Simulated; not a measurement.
**SnH6S (built from SMILES S.[SnH4]): a barrier at many levels of theory**

Aim: the barrier and energy of one elementary step (Sn1–S7 formed, H2–H6 formed, Sn1–H2 broken, H6–S7 broken) from LDA up to coupled cluster, on fixed structures, to see where each rung fails.

The runs use an electronic-structure code, Gaussian basis; single points in def2-TZVPP on PBE0-D4/def2-TZVP structures.

Levels: SPW92, PBE-D4, BLYP-D4, r2SCAN-D4, B97M-V, PBE0-D4, B3LYP-D4, r2SCAN0-D4, BHLYP-D4, CAM-B3LYP-D4, wB97X-V, wB97M-V, B2PLYP, PBE-QIDH, RPA on PBE, Hartree-Fock, MP2, CCSD, CCSD(T). The reference is CCSD(T) at the basis limit, from triple and quadruple zeta. Zero-point energies come from PBE0-D4 vibrations.

Correlated methods freeze the cores. Filled d shells of the heavier atoms are correlated. Core potentials replace the inner electrons past krypton, and spin-orbit coupling is left out. B3LYP uses VWN-RPA correlation. B2PLYP carries no dispersion term here.

81 further runs of the same task are left out: 1 that didn't finish, 80 set aside as unsound or not needed.

## Step 1: The three structures

Charge 0, multiplicity 1. The folders r, ts and p hold the start, the saddle and the end; their coordinates stand in the first inputs.

| pair | r (Å) | ts (Å) | p (Å) |
| --- | --- | --- | --- |
| Sn1–S7 | 3.861 | 2.797 | 2.407 |
| H2–H6 | 3.257 | 0.988 | 0.748 |
| Sn1–H2 | 1.704 | 2.000 | 4.147 |
| H6–S7 | 1.342 | 1.698 | 3.148 |

## Step 2: SPW92/def2-TZVPP

Input file r/in.yaml:

```yaml
crystal:
  periodic: [false, false, false]
  atoms:
    - {symbol: Sn, position_ang: [-1.262540, -0.709426, -0.002624]}
    - {symbol: H, position_ang: [-0.147725, -1.125965, 1.217414]}
    - {symbol: H, position_ang: [-0.697592, -1.231700, -1.519913]}
    - {symbol: H, position_ang: [-2.749902, -1.483164, 0.332297]}
    - {symbol: H, position_ang: [-1.512907, 0.975499, -0.005882]}
    - {symbol: H, position_ang: [2.612226, 0.408808, 0.418476]}
    - {symbol: S, position_ang: [2.098371, 1.089173, -0.617338]}
    - {symbol: H, position_ang: [1.660069, 2.076774, 0.177671]}
basis:
  gaussian: {orbitals: def2-TZVPP}
hamiltonian: {xc: lda}
```

Input file ts/in.yaml:

```yaml
crystal:
  periodic: [false, false, false]
  atoms:
    - {symbol: Sn, position_ang: [-0.834311, -0.311308, -0.255857]}
    - {symbol: H, position_ang: [0.586094, -0.965013, 0.991932]}
    - {symbol: H, position_ang: [-0.551350, -1.267527, -1.627624]}
    - {symbol: H, position_ang: [-1.885321, -1.101946, 0.859862]}
    - {symbol: H, position_ang: [-1.527093, 1.229285, -0.507934]}
    - {symbol: H, position_ang: [1.200756, -0.326512, 0.554754]}
    - {symbol: S, position_ang: [1.661285, 0.930364, -0.489568]}
    - {symbol: H, position_ang: [1.349940, 1.812657, 0.474535]}
basis:
  gaussian: {orbitals: def2-TZVPP}
hamiltonian: {xc: lda}
```

Input file p/in.yaml:

```yaml
crystal:
  periodic: [false, false, false]
  atoms:
    - {symbol: Sn, position_ang: [-0.981410, 0.199204, -0.722352]}
    - {symbol: H, position_ang: [1.509192, -1.905955, 1.838850]}
    - {symbol: H, position_ang: [-0.908912, -1.002835, -1.923307]}
    - {symbol: H, position_ang: [-1.409721, -0.453698, 0.793143]}
    - {symbol: H, position_ang: [-2.059048, 1.448195, -1.154934]}
    - {symbol: H, position_ang: [1.632810, -1.314527, 1.398162]}
    - {symbol: S, position_ang: [1.254947, 1.082520, -0.607551]}
    - {symbol: H, position_ang: [0.962141, 1.947097, 0.378088]}
basis:
  gaussian: {orbitals: def2-TZVPP}
hamiltonian: {xc: lda}
```

Each run has its own folder and the same command.

Command:

```
$ dft run in.yaml --threads 2 --pin off --events-out ev --progress --plain --max-ram 4352MiB
```

The runs that follow: PBE-D4/def2-TZVPP; BLYP-D4/def2-TZVPP; r2SCAN-D4/def2-TZVPP; B97M-V/def2-TZVPP; PBE0-D4/def2-TZVPP; B3LYP-D4/def2-TZVPP; r2SCAN0-D4/def2-TZVPP; BHLYP-D4/def2-TZVPP; CAM-B3LYP-D4/def2-TZVPP; wB97X-V/def2-TZVPP; wB97M-V/def2-TZVPP; B2PLYP/def2-TZVPP; PBE-QIDH/def2-TZVPP; RPA on PBE/def2-TZVPP; CCSD(T)/def2-TZVPP; MP2/def2-QZVPP; Vibrations of the start structure; Vibrations of the end structure.

**Question.** What will these runs give? Wanted: barrier, CCSD(T)/CBS; reverse barrier, CCSD(T)/CBS; step energy, CCSD(T)/CBS; barrier with zero-point energy; step energy with zero-point energy; imaginary mode at the saddle; largest T1 diagnostic.

**Answer**, as computed:

| quantity | value |
| --- | --- |
| barrier, CCSD(T)/CBS | 179.1 kJ/mol |
| reverse barrier, CCSD(T)/CBS | 218.1 kJ/mol |
| step energy, CCSD(T)/CBS | -39.0 kJ/mol |
| barrier with zero-point energy | 175.4 kJ/mol |
| step energy with zero-point energy | -43.3 kJ/mol |
| imaginary mode at the saddle | 1342i cm⁻¹ |
| largest T1 diagnostic | 0.015 |

In words: PBE-QIDH is the best functional here (+2.1 kJ/mol from CCSD(T)/CBS); SPW92 is the worst (-54.8 kJ/mol). By rung, the mean size of the error is: LDA 54.8, GGA 31.3, meta-GGA 17.6, hybrid 12.2, range-separated hybrid 10.1, double hybrid 3.1 kJ/mol. PBE-D4 gives a barrier 38.2 kJ/mol too low, outside chemical accuracy (1 kcal/mol, 4.2 kJ/mol). Every functional without exact exchange puts the barrier too low, the usual mark of self-interaction error, which favours the spread-out density of a saddle. The barrier rises with the share of exact exchange, from BLYP-D4 through B3LYP-D4 to BHLYP-D4 (-24.4, -7.6, +16.0 kJ/mol). Hartree-Fock, with no correlation, is off by +67.8 kJ/mol. Zero-point motion lowers the barrier by 3.7 kJ/mol.

Time and hardware: 136 of the runs behind this (inputs of 2 to 8 atoms) needed 0.05 to 46 s of wall time each (median 1.4 s), on 2 threads of Intel Xeon 6975P-C. For example: PBE-D4/def2-TZVPP (7 runs, 2 to 8 atoms), 0.1 to 1.1 s each; CCSD(T)/def2-QZVPP (2 runs, 2 to 3 atoms), 0.2 to 2 s each; B3LYP-D4/def2-TZVPP (7 runs, 2 to 8 atoms), 0.1 to 1.6 s each; B97M-V/def2-TZVPP (7 runs, 2 to 8 atoms), 0.15 to 4.2 s each; MP2/def2-QZVPP (5 runs, 5 to 8 atoms), 2 to 9.5 s each; PBE0-D4/def2-TZVP vibrational analysis (7 runs, 2 to 8 atoms), 0.2 to 46 s each. Each time covers all that its run computed. The hosts were shared, so the times are rough. The program was a development build.
